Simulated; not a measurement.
# SiP2: a P atom hops into a vacancy

Aim: the barrier for P4 to jump 2.17 Å into the empty P site beside it, in one cell of SiP2 with one P atom removed. The band relaxes its own ends first.

All numbers below are computed with an electronic-structure code (DFT PBE, plane waves, PAW, scalar-relativistic, no spin polarisation).

**1. The structure to begin with**

The cell holds 11 atoms (P7Si4): a = 5.747 Å, b = 5.747 Å, c = 5.747 Å, α = 90.00°, β = 90.00°, γ = 90.00°.

The empty site lies at (2.26, 2.23, 2.24) Å, and P4 starts at (3.49, 3.50, 3.49) Å. All atoms were shaken by about 0.02 Å to break the symmetry.

Coordinates:

```
P Si
1.0
     5.74679    0.00000    0.00000
     0.00000    5.74679    0.00000
     0.00000    0.00000    5.74679
P Si
7 4
Direct
  0.10998 0.61182 0.89137
  0.88904 0.11243 0.61240
  0.60236 0.89032 0.11326
  0.60788 0.60965 0.60788
  0.89507 0.38688 0.11268
  0.10374 0.88941 0.39154
  0.39463 0.11178 0.88813
  0.99987 0.00220 0.00279
  0.49401 0.00120 0.49377
  0.50078 0.49420 0.99964
  0.00699 0.49442 0.50280
```

**2. The band**

crystal.atoms is the first end and neb.final_atoms the second, which differs in P4 alone.

Contents of input.yaml:

```yaml
crystal:
  lattice:
    - [5.746792, 0.0, 0.0]
    - [0.0, 5.746792, 0.0]
    - [0.0, 0.0, 5.746792]
  atoms:
    - { symbol: P, position: [0.10997901, 0.61181718, 0.89136774] }
    - { symbol: P, position: [0.88903614, 0.11243119, 0.61239551] }
    - { symbol: P, position: [0.60236277, 0.89031969, 0.11326254] }
    - { symbol: P, position: [0.60787845, 0.6096481, 0.60788321] }
    - { symbol: P, position: [0.89507139, 0.38687884, 0.1126828] }
    - { symbol: P, position: [0.10373506, 0.88940848, 0.39153897] }
    - { symbol: P, position: [0.3946347, 0.1117818, 0.88813096] }
    - { symbol: Si, position: [-0.00013167, 0.00220155, 0.0027901] }
    - { symbol: Si, position: [0.49400838, 0.00120022, 0.49376684] }
    - { symbol: Si, position: [0.50078301, 0.49419668, -0.00035751] }
    - { symbol: Si, position: [0.00698925, 0.49441946, 0.50280323] }
kpoints:
  mp_grid: { grid: [3, 3, 3] }
magnetization:
  spin_polarized: false
scf:
  occupations: { method: cold, width: 0.15 }
hamiltonian:
  pseudopotentials: { kind: paw }
  xc: pbe
basis:
  ecutwfc: 420
neb:
  images: 5
  relax_end_points: true
  climbing: true
  f_tol: 0.1
  max_iterations: 40
  order_check: false
  final_atoms:
    - { symbol: P, position: [0.10997901, 0.61181718, 0.89136774] }
    - { symbol: P, position: [0.88903614, 0.11243119, 0.61239551] }
    - { symbol: P, position: [0.60236277, 0.89031969, 0.11326254] }
    - { symbol: P, position: [0.39252998, 0.38822547, 0.38914427] }
    - { symbol: P, position: [0.89507139, 0.38687884, 0.1126828] }
    - { symbol: P, position: [0.10373506, 0.88940848, 0.39153897] }
    - { symbol: P, position: [0.3946347, 0.1117818, 0.88813096] }
    - { symbol: Si, position: [-0.00013167, 0.00220155, 0.0027901] }
    - { symbol: Si, position: [0.49400838, 0.00120022, 0.49376684] }
    - { symbol: Si, position: [0.50078301, 0.49419668, -0.00035751] }
    - { symbol: Si, position: [0.00698925, 0.49441946, 0.50280323] }
```

On the command line:

```sh
> dft run input.yaml --threads 4 --pin off --max-ram 8192MiB --backend cpu --events-out ev --progress --plain --runs-dir out
```

The program printed, shortened:

```text
Warning: neb: disabling space-group detection — the band's intermediate images generally break the endpoint symmetry, so no spatial operation reduces the k-mesh or symmetrises the density, except that a semilocal band can use its path's symmetry ahead of convergence; time reversal is [...]
Warning: RAYON_NUM_THREADS=4 ignored (pool sized by the plan → 4); use --threads N
[...]
Pseudopotentials: kind: paw
Pseudopotential: P, paw, valence charge 5, recommended cutoff 420 eV (normal), P.paw
Pseudopotential: Si, paw, valence charge 4, recommended cutoff 420 eV (normal), Si.paw
Functional definition: PBE
[...]
parallel-image band execution: 4 concurrent image workers
NEB image 0
Crystal: 11 atoms, lattice volume = 189.791 Å³
Basis set: ecut = 420 eV, 3743 PW (Γ), exchange–correlation on 80×80×80 points (8 copies of the dense FFT grid, shifted against one another)
Bands: 37, of which v1, the nominal top of the filled ones, is band 26 counted from 1 (25 counted from 0)
Symmetry: 1 space group operations
k-points: 14 of 27 (time reversal used)
[...]
SCF iter   1: F=—  HF=-7832.423925 eV  |F-HF|=—  |Δ(HF+E_count)|=         —  Δρ=3.46e-3  dr2=2.79e-2  ethr=1.77e-3  ⟨swp⟩=10.3  Hψ=3311  notcnv=0
[...]
NSCF: frozen V_eff on 14 k-points
NEB image 6
[...]
NSCF: frozen V_eff on 14 k-points
NEB end point (image 0): max|allowed force component| = 1.190e0 eV/Å (the criterion of neb.relax_end_points is 2.000e-2)
NEB end point (image 6): max|allowed force component| = 1.100e0 eV/Å (the criterion of neb.relax_end_points is 2.000e-2)
NEB image 0, for its relaxation
[...]
NEB image 0, for its relaxation
[...]
NEB image 0, for its relaxation
[...]
NEB image 0, for its relaxation
[...]
NEB image 0, for its relaxation
[...]
NEB image 0
[...]
NSCF: frozen V_eff on 14 k-points
NEB end point (image 0): relaxed in 27 SCF iterations, 0.758998 eV lower, largest move of an atom 0.366 Å; not tested for a saddle point
NEB image 6, for its relaxation
[...]
SCF iter   1: F=—  HF=-7832.558470 eV  |F-HF|=—  |Δ(HF+E_count)|=         —  Δρ=4.77e-6  dr2=7.59e-8  ethr=1.46e-10  ⟨swp⟩=1.0  Hψ=1596  notcnv=0
```

**3. The output, continued**

Output, continued, shortened:

```text
[...]
SCF iter   2: F=-7832.558437 eV  HF=-7832.558437 eV  |F-HF|=3.42e-9  |Δ(HF+E_count)|=   3.31e-5  S|Δr|=    0.00e0  Δρ=2.75e-6  dr2=3.24e-8  ethr=1.46e-10  ⟨swp⟩=5.1  Hψ=1853  notcnv=0
[...]
NEB image 6, for its relaxation
[...]
NEB image 6, for its relaxation
[...]
NEB image 6, for its relaxation
[...]
NEB image 6, for its relaxation
[...]
NEB image 6
[...]
NSCF: frozen V_eff on 14 k-points
NEB end point (image 6): relaxed in 26 SCF iterations, 0.618576 eV lower, largest move of an atom 0.380 Å; not tested for a saddle point
NEB image 1
[...]
NEB image 2
[...]
NEB image 3
[...]
NEB image 4
[...]
NEB image 5
[...]
NEB iter   1: max|band force component| = 2.341e-1 eV/Å  barrier→ = 1.4761 eV  barrier← = 1.4762 eV  CI = image 3  Δτ_max = 0.0191 Å  (53 SCF iters)
NEB image 1
[...]
NEB image 2
[...]
SCF iter   1: F=—  HF=-7832.079235 eV  |F-HF|=—  |Δ(HF+E_count)|=         —  Δρ=6.69e-4  dr2=8.76e-4  ethr=1.44e-6  ⟨swp⟩=3.0  Hψ=3087  notcnv=0
[...]
```

**4. The output, continued**

The log, continued, shortened:

```text
SCF iter   2: F=—  HF=-7832.079077 eV  |F-HF|=—  |Δ(HF+E_count)|=   1.58e-4  S|Δr|=    0.00e0  Δρ=3.50e-4  dr2=1.76e-4  ethr=1.44e-6  ⟨swp⟩=2.1  Hψ=760  notcnv=0
[...]
NEB image 3
[...]
NEB image 4
[...]
NEB image 5
[...]
NEB iter   2: max|band force component| = 1.111e-1 eV/Å  barrier→ = 1.4690 eV  barrier← = 1.4691 eV  CI = image 3  Δτ_max = 0.0092 Å  (26 SCF iters)
[...]
NEB iter   3: max|band force component| = 2.137e-2 eV/Å  barrier→ = 1.4675 eV  barrier← = 1.4676 eV  CI = image 3  Δτ_max = 0.0000 Å  (27 SCF iters)
SCF converged after 5 iterations
Stability not checked: this state was not tested for a lower state beside it, because cold or Methfessel-Paxton smearing, or corrected tetrahedra, fill the levels in a way that the test cannot read (fill_not_monotonic; see scf.lower_state_search)
Free energy (F): -7831.709445 eV
[...]
E sigma→0 (E₀):  -7831.703195 eV
[...]
    - [0.0, 0.0, 5.746792]
  atoms:
    - { symbol: P, position: [0.10578957190723474, 0.6081647242518862, 0.8914398880149405] }
    - { symbol: P, position: [0.890469047295739, 0.1055735731137364, 0.6093346093956399] }
    - { symbol: P, position: [0.6083376036822887, 0.890102251317613, 0.10670929903231917] }
    - { symbol: P, position: [0.4996551175456572, 0.49935677972408615, 0.5006370673495312] }
    - { symbol: P, position: [0.8935283364033845, 0.3910295944655093, 0.10977238904402814] }
    - { symbol: P, position: [0.10880195091004947, 0.8933118290481995, 0.39219930467004893] }
    - { symbol: P, position: [0.3912022702813126, 0.10843524521842547, 0.8944481055857962] }
    - { symbol: Si, position: [-0.00032121993641378514, -0.0005273749476932112, 0.0006775478658882509] }
    - { symbol: Si, position: [0.4997453169324328, -0.0006611561583134974, 0.5005876425004174] }
    - { symbol: Si, position: [0.4996450280336654, 0.4994095657630652, 0.00038894386927165026] }
    - { symbol: Si, position: [-0.00018076805535130285, 0.4993968432034851, 0.5007001226721182] }
```

Run time: 87 s. Hardware: 4 threads of Arm Neoverse V1, shared host; peak memory 0.93 GiB.

**5. What the band shows**

The 5 inner images lie between the fixed ends 0 and 6. Energy is taken from image 0, and the path length is the program's own coordinate along the band.

| image | path (Å) | energy (eV) | P4 x y z (Å) | band force (eV/Å) |
| --- | --- | --- | --- | --- |
| 0 | 0.000 | 0.0000 | 3.28 3.28 3.29 | - |
| 1 | 0.270 | 0.3574 | 3.13 3.13 3.14 | 0.014 |
| 2 | 0.539 | 1.0916 | 3.00 3.00 3.01 | 0.007 |
| 3* | 0.808 | 1.4675 | 2.87 2.87 2.88 | 0.009 |
| 4 | 1.077 | 1.0913 | 2.74 2.74 2.74 | 0.013 |
| 5 | 1.347 | 0.3565 | 2.61 2.61 2.61 | 0.021 |
| 6 | 1.617 | -0.0001 | 2.46 2.46 2.46 | - |

The star marks the climbing image.

image, energy (eV) and a bar:
```
        0      0.000 
        1      0.357 #######
        2      1.092 ######################
        3      1.467 ##############################
        4      1.091 ######################
        5      0.356 #######
        6      0.000
```

The top of the band by iteration:

| iteration | highest image above image 0 (eV) | largest band force (eV/Å) |
| --- | --- | --- |
| 1 | 1.4761 | 0.234 |
| 2 | 1.4690 | 0.111 |
| 3 | 1.4675 | 0.021 |

The band as a trajectory file:

```xyz
11
Lattice="5.747 0.000 0.000 0.000 5.747 0.000 0.000 0.000 5.747" Properties=species:S:1:pos:R:3 pbc="T T T" image=0 dE=0.0000
P     0.659    3.530    5.153
P     5.147    0.659    3.536
P     3.530    5.147    0.666
P     3.283    3.283    3.289
P     5.161    2.284    0.671
P     0.665    5.162    2.291
P     2.285    0.665    5.168
Si    0.042    0.042    0.049
Si    2.944   -0.231    2.980
Si    2.974    2.945   -0.225
Si   -0.231    2.974    2.951
11
Lattice="5.747 0.000 0.000 0.000 5.747 0.000 0.000 0.000 5.747" Properties=species:S:1:pos:R:3 pbc="T T T" image=1 dE=0.3574
P     0.642    3.525    5.153
P     5.147    0.641    3.532
P     3.525    5.146    0.647
P     3.134    3.133    3.140
P     5.162    2.272    0.663
P     0.657    5.162    2.278
P     2.272    0.656    5.168
Si    0.037    0.036    0.043
Si    2.921   -0.177    2.939
Si    2.934    2.921   -0.171
Si   -0.176    2.933    2.927
11
Lattice="5.747 0.000 0.000 0.000 5.747 0.000 0.000 0.000 5.747" Properties=species:S:1:pos:R:3 pbc="T T T" image=2 dE=1.0916
P     0.625    3.510    5.139
P     5.133    0.624    3.516
P     3.510    5.131    0.630
P     3.003    3.002    3.009
P     5.150    2.260    0.647
P     0.642    5.149    2.266
P     2.260    0.640    5.156
Si    0.018    0.017    0.024
Si    2.895   -0.090    2.906
Si    2.900    2.894   -0.084
Si   -0.088    2.899    2.901
11
Lattice="5.747 0.000 0.000 0.000 5.747 0.000 0.000 0.000 5.747" Properties=species:S:1:pos:R:3 pbc="T T T" image=3 dE=1.4675
P     0.608    3.495    5.123
P     5.117    0.607    3.502
P     3.496    5.115    0.613
P     2.871    2.870    2.877
P     5.135    2.247    0.631
P     0.625    5.134    2.254
P     2.248    0.623    5.140
Si   -0.002   -0.003    0.004
Si    2.872   -0.004    2.877
Si    2.871    2.870    0.002
Si   -0.001    2.870    2.877
11
Lattice="5.747 0.000 0.000 0.000 5.747 0.000 0.000 0.000 5.747" Properties=species:S:1:pos:R:3 pbc="T T T" image=4 dE=1.0913
P     0.593    3.483    5.106
P     5.101    0.591    3.490
P     3.484    5.098    0.598
P     2.740    2.738    2.745
P     5.118    2.232    0.615
P     0.610    5.116    2.239
P     2.234    0.607    5.123
Si   -0.022   -0.024   -0.016
Si    2.849    0.083    2.848
Si    2.843    2.846    0.089
Si    0.086    2.841    2.854
11
Lattice="5.747 0.000 0.000 0.000 5.747 0.000 0.000 0.000 5.747" Properties=species:S:1:pos:R:3 pbc="T T T" image=5 dE=0.3565
P     0.581    3.471    5.091
P     5.086    0.579    3.478
P     3.472    5.083    0.586
P     2.609    2.606    2.614
P     5.101    2.217    0.600
P     0.595    5.099    2.224
P     2.219    0.592    5.106
Si   -0.040   -0.043   -0.035
Si    2.822    0.170    2.814
Si    2.809    2.819    0.177
Si    0.173    2.807    2.827
11
Lattice="5.747 0.000 0.000 0.000 5.747 0.000 0.000 0.000 5.747" Properties=species:S:1:pos:R:3 pbc="T T T" image=6 dE=-0.0001
P     0.582    3.457    5.082
P     5.078    0.579    3.465
P     3.460    5.074    0.586
P     2.460    2.457    2.464
P     5.084    2.212    0.600
P     0.595    5.081    2.220
P     2.215    0.591    5.088
Si   -0.045   -0.048   -0.040
Si    2.798    0.224    2.772
Si    2.768    2.794    0.232
Si    0.228    2.765    2.803
```

**6. What came out**

```
                    quantity                                                                   value
      relaxation of the ends  0.759 eV lower, moves up to 0.37 Å; 0.619 eV lower, moves up to 0.38 Å
            barrier forwards                                                                 1.47 eV
           barrier backwards                                                                 1.47 eV
second end relative to first                                                                0.000 eV
               highest image                                                   3 of 0 to 6, climbing
             band iterations                                                                       3
```

In words: Along this path the system climbs 1.47 eV from the first end (57 kT at 300 K), which at an assumed attempt frequency of 10^13 s⁻¹ means a rate near 10^-12 s⁻¹. Both ends agree in energy to 1 meV. The input switches the test of curvatures off, so the top was not shown to be a first-order saddle. In 11 atoms the vacancy feels its images, and neither cell size nor mesh was tested.
